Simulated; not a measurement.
# A Ga vacancy in wurtzite GaN, 95 atoms, charge −3, part 2 of 4

unnamed code, PAW. Earlier steps stand in the parts before.

## (3) Single point with HSE06

Input file in.yaml:

```yaml
crystal:
  lattice:
    - [9.548238, 0.000000, 0.000000]
    - [0.000000, 11.025355, 0.000000]
    - [0.000000, 0.000000, 10.371236]
  atoms:
    - { symbol: Ga, position: [0.167690, 0.084454, 0.252466] }
    - { symbol: Ga, position: [0.166988, 0.083960, 0.749431] }
    - { symbol: Ga, position: [0.000047, 0.334926, 0.253478] }
    - { symbol: Ga, position: [0.000064, 0.334197, 0.748574] }
    - { symbol: Ga, position: [0.500101, 0.083022, 0.251036] }
    - { symbol: Ga, position: [0.500105, 0.083833, 0.748688] }
    - { symbol: Ga, position: [0.335482, 0.334056, 0.254530] }
    - { symbol: Ga, position: [0.337128, 0.334860, 0.746506] }
    - { symbol: Ga, position: [0.167351, 0.582487, 0.250782] }
    - { symbol: Ga, position: [0.167882, 0.582224, 0.748875] }
    - { symbol: Ga, position: [0.000094, 0.833074, 0.251026] }
    - { symbol: Ga, position: [0.000084, 0.832410, 0.750524] }
    - { symbol: Ga, position: [0.832494, 0.084466, 0.252453] }
    - { symbol: Ga, position: [0.833216, 0.083936, 0.749397] }
    - { symbol: Ga, position: [0.664758, 0.334042, 0.254535] }
    - { symbol: Ga, position: [0.663018, 0.334844, 0.746352] }
    - { symbol: Ga, position: [0.500124, 0.581276, 0.254238] }
    - { symbol: Ga, position: [0.500048, 0.579371, 0.746088] }
    - { symbol: Ga, position: [0.333411, 0.831569, 0.252188] }
    - { symbol: Ga, position: [0.333469, 0.832452, 0.749427] }
    - { symbol: Ga, position: [0.832820, 0.582497, 0.250771] }
    - { symbol: Ga, position: [0.832310, 0.582247, 0.748851] }
    - { symbol: Ga, position: [0.666776, 0.831574, 0.252177] }
    - { symbol: Ga, position: [0.666710, 0.832449, 0.749400] }
    - { symbol: Ga, position: [0.000131, 0.169381, 0.498380] }
    - { symbol: Ga, position: [0.000142, 0.167207, 0.001045] }
    - { symbol: Ga, position: [0.334728, 0.170761, 0.498299] }
    - { symbol: Ga, position: [0.333361, 0.166774, 0.000404] }
    - { symbol: Ga, position: [0.173148, 0.414828, 0.498462] }
    - { symbol: Ga, position: [0.167068, 0.415778, 0.000471] }
    - { symbol: Ga, position: [0.000164, 0.664371, 0.499896] }
    - { symbol: Ga, position: [0.000142, 0.665400, 0.000483] }
    - { symbol: Ga, position: [0.665627, 0.170748, 0.498227] }
    - { symbol: Ga, position: [0.666940, 0.166777, 0.000359] }
    - { symbol: Ga, position: [0.500150, 0.416381, 0.995317] }
    - { symbol: Ga, position: [0.337299, 0.663738, 0.498488] }
    - { symbol: Ga, position: [0.333922, 0.666251, 0.000292] }
    - { symbol: Ga, position: [0.165632, 0.916752, 0.500467] }
    - { symbol: Ga, position: [0.166849, 0.916672, 0.001043] }
    - { symbol: Ga, position: [0.827088, 0.414819, 0.498447] }
    - { symbol: Ga, position: [0.833178, 0.415771, 0.000422] }
    - { symbol: Ga, position: [0.663021, 0.663676, 0.498513] }
    - { symbol: Ga, position: [0.666389, 0.666263, 0.000241] }
    - { symbol: Ga, position: [0.500154, 0.915647, 0.499040] }
    - { symbol: Ga, position: [0.500136, 0.916587, 0.000632] }
    - { symbol: Ga, position: [0.834644, 0.916711, 0.500437] }
    - { symbol: Ga, position: [0.833426, 0.916675, 0.001029] }
    - { symbol: N, position: [0.000145, 0.167166, 0.189235] }
    - { symbol: N, position: [0.000156, 0.166759, 0.688232] }
    - { symbol: N, position: [0.334036, 0.164940, 0.187150] }
    - { symbol: N, position: [0.333060, 0.165463, 0.688315] }
    - { symbol: N, position: [0.166072, 0.417151, 0.187145] }
    - { symbol: N, position: [0.166620, 0.416443, 0.688465] }
    - { symbol: N, position: [0.000143, 0.666785, 0.188505] }
    - { symbol: N, position: [0.000160, 0.666248, 0.688796] }
    - { symbol: N, position: [0.666226, 0.164933, 0.187102] }
    - { symbol: N, position: [0.667257, 0.165431, 0.688271] }
    - { symbol: N, position: [0.500153, 0.416608, 0.184135] }
    - { symbol: N, position: [0.500097, 0.416382, 0.704489] }
    - { symbol: N, position: [0.332005, 0.666668, 0.186969] }
    - { symbol: N, position: [0.332918, 0.667251, 0.688304] }
    - { symbol: N, position: [0.166725, 0.916769, 0.189000] }
    - { symbol: N, position: [0.166076, 0.916373, 0.689530] }
    - { symbol: N, position: [0.834171, 0.417192, 0.187095] }
    - { symbol: N, position: [0.833661, 0.416487, 0.688452] }
    - { symbol: N, position: [0.668287, 0.666679, 0.186919] }
    - { symbol: N, position: [0.667344, 0.667239, 0.688317] }
    - { symbol: N, position: [0.500132, 0.915234, 0.188800] }
    - { symbol: N, position: [0.500143, 0.916113, 0.688408] }
    - { symbol: N, position: [0.833564, 0.916766, 0.188989] }
    - { symbol: N, position: [0.834219, 0.916351, 0.689502] }
    - { symbol: N, position: [0.164851, 0.081220, 0.439759] }
    - { symbol: N, position: [0.165953, 0.082695, 0.938373] }
    - { symbol: N, position: [0.000033, 0.336158, 0.440487] }
    - { symbol: N, position: [0.000032, 0.332943, 0.937582] }
    - { symbol: N, position: [0.500057, 0.081624, 0.438698] }
    - { symbol: N, position: [0.500047, 0.082611, 0.937604] }
    - { symbol: N, position: [0.321151, 0.325920, 0.432632] }
    - { symbol: N, position: [0.330868, 0.331524, 0.938977] }
    - { symbol: N, position: [0.166648, 0.583652, 0.438562] }
    - { symbol: N, position: [0.166572, 0.583143, 0.937609] }
    - { symbol: N, position: [0.000082, 0.831348, 0.439113] }
    - { symbol: N, position: [0.000035, 0.832690, 0.939152] }
    - { symbol: N, position: [0.835340, 0.081194, 0.439748] }
    - { symbol: N, position: [0.834170, 0.082685, 0.938349] }
    - { symbol: N, position: [0.679071, 0.325864, 0.432584] }
    - { symbol: N, position: [0.669201, 0.331514, 0.938894] }
    - { symbol: N, position: [0.500072, 0.598705, 0.432134] }
    - { symbol: N, position: [0.500061, 0.585905, 0.938662] }
    - { symbol: N, position: [0.330706, 0.835253, 0.439661] }
    - { symbol: N, position: [0.333018, 0.833783, 0.938255] }
    - { symbol: N, position: [0.833543, 0.583686, 0.438539] }
    - { symbol: N, position: [0.833543, 0.583136, 0.937573] }
    - { symbol: N, position: [0.669394, 0.835248, 0.439643] }
    - { symbol: N, position: [0.667070, 0.833798, 0.938228] }
  symmetry: { detect: false }
kpoints:
  mp_grid: { grid: [1, 1, 1], shift: [0.25, 0.25, 0.25] }
hamiltonian:
  xc: hse06
total_charge: -3
scf:
  occupations: { method: fermi_dirac, width: 0.01 }
output:
  forces: true
  eigenvalues: true
  populations: true
  charged_corrections: { epsilon: 9.5 }
  eigenstates: { kpoints: [[0.25, 0.25, 0.25]], e_range: [-6.0, 6.0], localisation: true }
```

Started as:

```
$ dft run in.yaml --threads 4 --pin off --max-ram 42750MiB --runs-dir r --events-out ev --progress --plain --backend cuda --devices 0, --max-vram 37GiB
```

Standard output:

```text
Pseudopotentials: kind: paw
Functional definition: HSE06
  parameter a = 0.25
  parameter omega = 0.11/bohr
  exchange = pbe_x - a*pbe_x_sr(omega) + a*exact_x_sr(omega)
  correlation = pbe_c
Crystal: 95 atoms, lattice volume = 1091.808 Å³
Basis set: ecut = 420 eV, 21341 PW (Γ), exchange–correlation on 128×150×144 points (8 copies of the dense FFT grid, shifted against one another)
Bands: 522, of which v1, the nominal top of the filled ones, is band 427 counted from 1 (426 counted from 0)
Symmetry: 1 space group operations
k-points: 1
Non-local potential: Ga, projectors of the file, l = 0: 2, l = 1: 2, l = 2: 3, l = 3: 1
Non-local potential: N, projectors of the file, l = 0: 2, l = 1: 2, l = 2: 1
PAW form: soft (Blöchl's): semilocal exchange-correlation on the pseudo side does not see the compensation charge
PAW frozen core: Ga, regenerated for the run's functional, and the local potential with it (the file was generated under x = pbe(κ = 0.804, μ = 0.2195149727645171), c = pbe(β = 0.06672455060314922))
PAW frozen core: N, regenerated for the run's functional, and the local potential with it (the file was generated under x = pbe(κ = 0.804, μ = 0.2195149727645171), c = pbe(β = 0.06672455060314922))
PAW one-centre angular grid: Ga, 590 points (default); XC on 64 Gauss nodes
PAW one-centre angular grid: N, 110 points (default); XC on 64 Gauss nodes
Initial density: superposition of atomic densities (neutral atoms scaled as one to the charged cell's electrons: chi_scale 0, normalization atom), corrected by the library's trained network
Initial wavefunctions: pseudopotential atomic-orbital guess
Functional: x = pbe(κ = 0.804, μ = 0.2195149727645171), c = pbe(β = 0.06672455060314922), warm-up for x = pbe(κ = 0.804, μ = 0.2195149727645171) + 0.25 (exact − pbe) at short range (hse, ω = 0.20786987370883472 Å⁻¹), c = pbe(β = 0.06672455060314922); HSE06 as pw.x's `hse` composes it (authors' and Libxc's form: `xc: wpbeh`)
SCF iter   1: F=—  HF=-196239.943654 eV  |F-HF|=—  |Δ(HF+E_count)|=         —  Δρ=1.66e-2  dr2=2.32e0  ethr=1.77e-3  ⟨swp⟩=7.0  Hψ=2322  notcnv=0
preconditioner: auto → none  [insulator: Δε(μ)=2.434 eV  Ē_g=16.290 eV  σ=0.010 eV  W_gap=1.00  n_scr=330 (ndim 8)  ℏωp=32.8 eV  f_vac=0.014  D(μ)=0.00/eV (n_scr^D=0)]
SCF iter   2: F=—  HF=-196239.450561 eV  |F-HF|=—  |Δ(HF+E_count)|=   4.93e-1  Δρ=8.53e-3  dr2=1.63e0  ethr=2.72e-4  ⟨swp⟩=9.0  Hψ=1680  notcnv=0  defer=2
SCF iter   3: F=—  HF=-196239.142059 eV  |F-HF|=—  |Δ(HF+E_count)|=   3.09e-1  Δρ=3.76e-3  dr2=2.67e-1  ethr=1.91e-4  ⟨swp⟩=7.0  Hψ=1382  notcnv=0
iter 4 solved again at ethr=2.26e-6 eV; its pass at ethr=3.12e-5 eV (dr2=1.93e-2 eV) is discarded
SCF iter   4: F=—  HF=-196239.084268 eV  |F-HF|=—  |Δ(HF+E_count)|=   5.78e-2  Δρ=1.60e-3  dr2=2.02e-2  ethr=2.26e-6  ⟨swp⟩=9.0  Hψ=2633  notcnv=0  defer=5
SCF iter   5: F=—  HF=-196239.082808 eV  |F-HF|=—  |Δ(HF+E_count)|=   1.46e-3  Δρ=3.79e-4  dr2=1.32e-3  ethr=2.26e-6  ⟨swp⟩=7.0  Hψ=1599  notcnv=0  defer=2
SCF iter   6: F=—  HF=-196239.085429 eV  |F-HF|=—  |Δ(HF+E_count)|=   2.62e-3  Δρ=2.67e-4  dr2=1.06e-3  ethr=1.55e-7  ⟨swp⟩=6.0  Hψ=1642  notcnv=0  defer=2
SCF iter   7: F=—  HF=-196239.086625 eV  |F-HF|=—  |Δ(HF+E_count)|=   1.20e-3  Δρ=2.09e-4  dr2=8.23e-4  ethr=1.25e-7  ⟨swp⟩=7.0  Hψ=1222  notcnv=0  defer=2
SCF iter   8: F=-196239.086549 eV  HF=-196239.086587 eV  |F-HF|=3.79e-5  |Δ(HF+E_count)|=   3.84e-5  Δρ=5.83e-5  dr2=4.53e-5  ethr=9.63e-8  ⟨swp⟩=5.0  Hψ=1126  notcnv=0  defer=2
SCF 1 stopped early in 8 iterations: F = -196239.086549 eV  dr2 = 4.53e-5
Initial density: handed on by an earlier stage of this run
Initial wavefunctions: those handed on with the density
Functional: x = pbe(κ = 0.804, μ = 0.2195149727645171) + 0.25 (exact − pbe) at short range (hse, ω = 0.20786987370883472 Å⁻¹), c = pbe(β = 0.06672455060314922); HSE06 as pw.x's `hse` composes it (authors' and Libxc's form: `xc: wpbeh`)
Exchange kernel: α = 0.2500, screened, ω = 0.2079 Å⁻¹, Wigner–Seitz truncation, v(0) = 917.3980 eV·Å³, q-mesh 1×1×1, nearest image of the exchange supercell L = 9.55 Å, pair-density grid 48×54×50, without the augmentation charges, whose exchange is taken in its separable form (sized by the pseudopotential files, 64×75×72 at the most), smooth part of the exchange summed in real space on grids 64×78 [...]
Frozen-core exchange: fock
SCF iter   1: F=—  HF=-196262.852440 eV  |F-HF|=—  |Δ(HF+E_count)|=         —  Δρ=1.75e-2  dr2=1.35e0  ethr=5.31e-8  ⟨swp⟩=16.0  Hψ=3449  notcnv=0
preconditioner: auto → none  [insulator: Δε(μ)=3.269 eV  Ē_g=19.697 eV  σ=0.010 eV  W_gap=1.00  n_scr=330 (ndim 8)  ℏωp=32.8 eV  f_vac=0.013  D(μ)=0.00/eV (n_scr^D=0)]
[... 3 lines left out ...]
SCF iter   5: F=—  HF=-196262.560633 eV  |F-HF|=—  |Δ(HF+E_count)|=   7.66e-3  Δρ=1.35e-3  dr2=9.53e-3  ethr=5.31e-8  ⟨swp⟩=5.0  Hψ=2084  notcnv=0
SCF iter   6: F=—  HF=-196262.559155 eV  |F-HF|=—  |Δ(HF+E_count)|=   1.48e-3  Δρ=3.61e-4  dr2=2.41e-3  ethr=5.31e-8  ⟨swp⟩=4.0  Hψ=2006  notcnv=0
SCF iter   7: F=—  HF=-196262.568439 eV  |F-HF|=—  |Δ(HF+E_count)|=   9.28e-3  Δρ=4.71e-4  dr2=2.92e-3  ethr=5.31e-8  ⟨swp⟩=6.0  Hψ=1902  notcnv=0
SCF iter   8: F=-196262.567704 eV  HF=-196262.567816 eV  |F-HF|=1.12e-4  |Δ(HF+E_count)|=   6.23e-4  Δρ=7.14e-5  dr2=1.41e-4  ethr=5.31e-8  ⟨swp⟩=4.0  Hψ=1269  notcnv=0
SCF 2 stopped early in 8 iterations: F = -196262.567704 eV  dr2 = 1.41e-4
  Residual-converged pass: ⟨swp⟩=4.0  Hψ=1569  notcnv=0  max |occ|·‖R‖ = 5.9e-6 eV (tolerance 6.7e-6 eV)  dr2=1.40e-4  dr2_onsite=6.70e-6  max |Δocc| = 0.0e0
[... from here the SCF cycle lines were not kept, up to the last twenty ...]
hybrid outer 1: dexx = +4.312e-1 eV, tail = 1.23e-3 eV
SCF iter   1: F=—  HF=-196262.555956 eV  |F-HF|=—  |Δ(HF+E_count)|=         —  Δρ=7.22e-5  dr2=7.64e-5  ethr=7.20e-7  ⟨swp⟩=11.0  Hψ=1395  notcnv=0
preconditioner: auto → none  [insulator: Δε(μ)=3.203 eV  Ē_g=19.525 eV  σ=0.010 eV  W_gap=1.00  n_scr=330 (ndim 8)  ℏωp=32.8 eV  f_vac=0.015  D(μ)=0.00/eV (n_scr^D=0)]
SCF iter   2: F=—  HF=-196262.555962 eV  |F-HF|=—  |Δ(HF+E_count)|=   6.48e-6  Δρ=2.45e-5  dr2=1.02e-5  ethr=7.10e-9  ⟨swp⟩=4.0  Hψ=1643  notcnv=0
SCF iter   3: F=—  HF=-196262.555989 eV  |F-HF|=—  |Δ(HF+E_count)|=   2.72e-5  Δρ=2.04e-5  dr2=6.48e-6  ethr=7.09e-10  ⟨swp⟩=9.0  Hψ=1576  notcnv=0  defer=9
SCF iter   4: F=—  HF=-196262.555988 eV  |F-HF|=—  |Δ(HF+E_count)|=   1.44e-6  Δρ=5.71e-6  dr2=5.54e-7  ethr=7.09e-10  ⟨swp⟩=7.0  Hψ=1121  notcnv=0  defer=1
SCF iter   5: F=—  HF=-196262.555988 eV  |F-HF|=—  |Δ(HF+E_count)|=   3.08e-7  Δρ=3.38e-6  dr2=1.20e-7  ethr=5.89e-11  ⟨swp⟩=9.0  Hψ=1499  notcnv=0  defer=21
SCF iter   6: F=-196262.555988 eV  HF=-196262.555988 eV  |F-HF|=3.09e-9  |Δ(HF+E_count)|=   2.02e-8  Δρ=1.11e-6  dr2=1.40e-8  ethr=1.28e-11  ⟨swp⟩=7.0  Hψ=1132  notcnv=0  defer=4
SCF 3 converged in 6 iterations: F = -196262.555988 eV  dr2 = 1.40e-8
  Residual-converged pass: ⟨swp⟩=3.0  Hψ=1214  notcnv=0  max |occ|·‖R‖ = 2.4e-6 eV (tolerance 3.1e-6 eV)  dr2=1.44e-8  dr2_onsite=9.39e-10  max |Δocc| = 0.0e0
hybrid outer 2: dexx = +2.449e-5 eV, tail = 4.23e-7 eV, Δε = 5.54e-3 eV (about 1.24e-4 eV left of the loop's levels), ΔF = 7.81e-3 eV/Å (tail 8.88e-4)
NSCF: frozen V_eff on 1 k-points
hybrid SCF converged: 2 outer / 14 inner (+8 warm-up), last move |dexx| = 2.45e-5 eV, tail = 4.23e-7 eV
Stability not checked: this state was not tested for a lower state beside it, because the functional holds exact exchange (a hybrid, or Hartree-Fock), whose exchange loop this test does not read (fock_operator; see scf.lower_state_search)
Free energy (F): -196262.555983 eV
Harris-Foulkes:  -196262.555983 eV  (|F-HF|=3.09e-9)
Internal energy: -196262.555983 eV  (E = F + TS)
E sigma→0 (E₀):  -196262.555983 eV
Fermi energy:    11.270937 eV
--- Per-component energies (eV) ---
  E_band       = -2323.464135
  E_kinetic    = 11778.802233
  E_local      = -93706.031033  (includes V_loc(G=0)·N_el)
  E_nonlocal   = 22370.038470
  E_hartree    = 43243.241692
  E_xc         = -4943.879687
  E_vxc        = -5132.252567  (∫ρ·V_xc dr)
  E_exx        = -2934.364956  (= α·E_x^exact, valence–valence)
  E_paw        = -98153.982751  (= ΣΔE_a)
  E_vpaw       = -18251.750224  (= ΣTr[D̂ρ^β])
  E_aug_tail   = 0.002271  (compensation charges beyond the density's cutoff)
  E_ewald      = -73920.594728
  E_core_change = 4.212525  (= ΣΔE_core)
  E_smearing   = -0.000000  (= −TS)
  E_closure    = -0.000017  (closes the sum)
  E_deformation_potential = -53.393108  (in the stress; not in F)
  Σ components = -196262.555983   (vs F -196262.555983, Δ=2.91e-11)
--- Forces (eV/Å), atoms counted from 1 ---
  atom   1  Ga     0.01156107     0.00699435    -0.01118627
  atom   2  Ga     0.01348898     0.01571230    -0.03491762
  atom   3  Ga     0.00466410     0.01270231    -0.00931895
  atom   4  Ga     0.00387680     0.01802068    -0.04103097
  atom   5  Ga    -0.00075265     0.02091088    -0.00375965
  atom   6  Ga     0.00104971     0.01413736    -0.03818178
  atom   7  Ga     0.02434828     0.01445714     0.05443347
  atom   8  Ga     0.05498931     0.03548728    -0.05660124
  atom   9  Ga     0.01885252    -0.01431185    -0.00008467
  atom  10  Ga     0.01388014    -0.01476542    -0.03876205
  atom  11  Ga     0.00205767    -0.00454388    -0.01175458
  atom  12  Ga     0.00392213    -0.00505800    -0.02542864
  atom  13  Ga    -0.00649998     0.00447781    -0.01269024
  atom  14  Ga    -0.00736256     0.01619090    -0.03333240
  atom  15  Ga    -0.02742800     0.01591393     0.04724076
  atom  16  Ga    -0.05037057     0.03512189    -0.04845862
  atom  17  Ga    -0.00053968    -0.04222966     0.05600444
  atom  18  Ga     0.00434231    -0.06925265    -0.04540492
  atom  19  Ga     0.00302343    -0.01157543    -0.01074990
  atom  20  Ga     0.00911230    -0.01463165    -0.03418823
  atom  21  Ga    -0.01360190    -0.01202811    -0.00182432
  atom  22  Ga    -0.00982692    -0.01497618    -0.03783446
  atom  23  Ga    -0.00125647    -0.01191611    -0.01177849
  atom  24  Ga    -0.00603765    -0.01515307    -0.03291232
  atom  25  Ga     0.00065661     0.00918226    -0.00717896
  atom  26  Ga    -0.00368244     0.00851715    -0.03407421
  atom  27  Ga     0.00238218     0.08019011    -0.03412536
  atom  28  Ga     0.00586915     0.02068161    -0.01912031
  atom  29  Ga     0.04499968    -0.03799902    -0.03595630
  atom  30  Ga     0.01368074    -0.00566311    -0.01931997
  atom  31  Ga    -0.00275361    -0.03073661    -0.02572557
  atom  32  Ga    -0.00439576    -0.01040662    -0.02284702
  atom  33  Ga    -0.00998644     0.07060498    -0.02852751
  atom  34  Ga    -0.01287210     0.02064900    -0.01948042
  atom  35  Ga    -0.00303141     0.00026231    -0.00050781
  atom  36  Ga     0.04713937    -0.05019160    -0.03328441
  atom  37  Ga     0.00962740    -0.01986211    -0.02035903
  atom  38  Ga     0.01773500     0.00114550    -0.01664015
  atom  39  Ga    -0.00013124     0.00163320    -0.02655491
  atom  40  Ga    -0.04397116    -0.03514280    -0.03540466
  atom  41  Ga    -0.02402227    -0.00569084    -0.02178556
  atom  42  Ga    -0.05732435    -0.04902438    -0.03687819
  atom  43  Ga    -0.01684284    -0.02081784    -0.02057171
  atom  44  Ga    -0.00459839     0.01887441    -0.01588510
  atom  45  Ga    -0.00280527    -0.00091048    -0.02652904
  atom  46  Ga    -0.02335800     0.00070896    -0.01649509
  atom  47  Ga    -0.00805874     0.00131947    -0.02579479
  atom  48  N     -0.00355990    -0.01089216     0.01073375
  atom  49  N     -0.00488622    -0.01926957     0.03327287
  atom  50  N     -0.00881851    -0.03308477    -0.00385601
  atom  51  N     -0.01195906    -0.04268278     0.04932774
  atom  52  N     -0.02644160     0.01661213    -0.00585759
  atom  53  N     -0.02917791     0.01550984     0.04895344
  atom  54  N     -0.00191262     0.01544973     0.00622203
  atom  55  N     -0.00306383     0.01942314     0.03611489
  atom  56  N      0.00853594    -0.03239273    -0.00022832
  atom  57  N      0.00648856    -0.04057035     0.04593931
  atom  58  N     -0.00042830    -0.00074963     0.00435057
  atom  59  N     -0.00356228     0.00360858     0.18573008
  atom  60  N     -0.02683162     0.02868585    -0.00306461
  atom  61  N     -0.02902332     0.03099214     0.04996031
  atom  62  N     -0.01191002    -0.00172480     0.00854820
  atom  63  N     -0.01296521    -0.00046058     0.02848578
  atom  64  N      0.02428069     0.01331532    -0.00308534
  atom  65  N      0.02341921     0.01448952     0.04713669
  atom  66  N      0.02361466     0.02930349    -0.00050844
  atom  67  N      0.02442651     0.03185290     0.04860145
  atom  68  N     -0.00044512     0.00258987     0.01253684
  atom  69  N     -0.00220729     0.00040951     0.03335870
  atom  70  N      0.00776115    -0.00038347     0.00944320
  atom  71  N      0.00710790    -0.00030852     0.02863208
  atom  72  N     -0.01641698    -0.03028961    -0.00413986
  atom  73  N     -0.00671269    -0.01266417     0.03224681
  atom  74  N     -0.00031470    -0.04649400    -0.01819329
  atom  75  N      0.00573840    -0.00996930     0.03559728
  atom  76  N      0.00593972    -0.03485589    -0.00607876
  atom  77  N      0.00432888    -0.01713765     0.03496654
  atom  78  N     -0.13206500    -0.07670190    -0.03850489
  atom  79  N     -0.00119506    -0.00229650     0.04307212
  atom  80  N     -0.02474424     0.02911262    -0.00748330
  atom  81  N     -0.00352104     0.01221940     0.03672195
  atom  82  N      0.00154718     0.03802761     0.00901843
  atom  83  N      0.00554921     0.00670559     0.02727770
  atom  84  N      0.01602328    -0.02579297    -0.00424007
  atom  85  N      0.01370936    -0.01121057     0.03120044
  atom  86  N      0.13525608    -0.07039331    -0.03662400
  atom  87  N      0.01181591    -0.00158224     0.04408568
  atom  88  N      0.00777904     0.14434822    -0.05032294
  atom  89  N      0.00256513     0.01260112     0.04763862
  atom  90  N      0.00235960     0.02413376    -0.00769089
  atom  91  N     -0.00063713     0.01124198     0.02936668
  atom  92  N      0.02711535     0.02709621    -0.00521089
  atom  93  N      0.01193343     0.01284558     0.03770652
  atom  94  N      0.00734712     0.02291487    -0.00675070
  atom  95  N      0.00833989     0.01134580     0.02993785
  max |Σ_I F_I| component: 1.22e-3 eV/Å
--- Charged-cell corrections in eV (Makov–Payne, q = -3.000 e, ε = 9.500) ---
  F (periodic)     = -196262.555983  (uncorrected; the corrections below are reported, never added to it)
  E_corr1          = +1.869470  (monopole, q²α_M/2εL)
  F Makov-Payne    = -196260.686512  (F + E_corr1; no measured alignment; for a localised charge, not one spread in a band: unchecked)
--- Band table (eV) ---
  k-point 0: bands = [... 415 lower levels ..., "7.9183", "8.0273", "8.0581", "8.1206", "8.1372", "8.1875", "8.3870", "8.4529", "8.6231", "9.3713", "9.4601", "9.6685", "12.8734", "14.0056", "14.1921", "14.2049", "14.2446", "14.3959", "14.4965", "14.6852", "14.7669", "14.7811", "14.8064", "14.9133", ... 83 higher levels ...]
--- Löwdin populations: 95 sites ---
  site symbol       q [e]
     0     Ga     12.1911
     1     Ga     12.1936
[... 5 atoms left out ...]
     7     Ga     12.1900
[... 6 atoms left out ...]
    14     Ga     12.1945
    15     Ga     12.1904
[... 12 atoms left out ...]
    28     Ga     12.1913
[... 3 atoms left out ...]
    32     Ga     12.1913
[... 25 atoms left out ...]
    58      N      5.8362
[... 18 atoms left out ...]
    77      N      5.8364
[... 7 atoms left out ...]
    85      N      5.8372
[... 1 atom left out ...]
    87      N      5.8379
[... 7 atoms left out ...]
  spilling = 0.002491 (of n_electrons = 854.000000)
```

It took 77 s on 1 × NVIDIA H100 80GB HBM3 with 4 threads of AMD EPYC 7R13, shared host; peak host memory 4.2 GiB.

At the single k point (¼, ¼, ¼) the filled levels end at 9.669 eV and the empty ones begin at 12.873 eV, a spacing of 3.20 eV. This point lies off Γ, so the spacing can exceed the gap by much.

The states next to the gap (eigenstates.tsv), from the top filled level:

```tsv
level (eV)	spin	filling	atoms sharing it	main element	its share	largest atom
-0.30	both	2.00	7.1	N	0.88	N78 (0.24)
-0.21	both	2.00	4.5	N	0.88	N88 (0.39)
0.00	both	2.00	5.2	N	0.89	N86 (0.33)
3.20	both	0.00	89.3	N	0.59	–
```

On these atoms HSE06 leaves forces up to 0.19 eV/Å (on N59), as they were relaxed at another level of theory (and may have been on other k points).

(Part 2 of 4 ends here.)
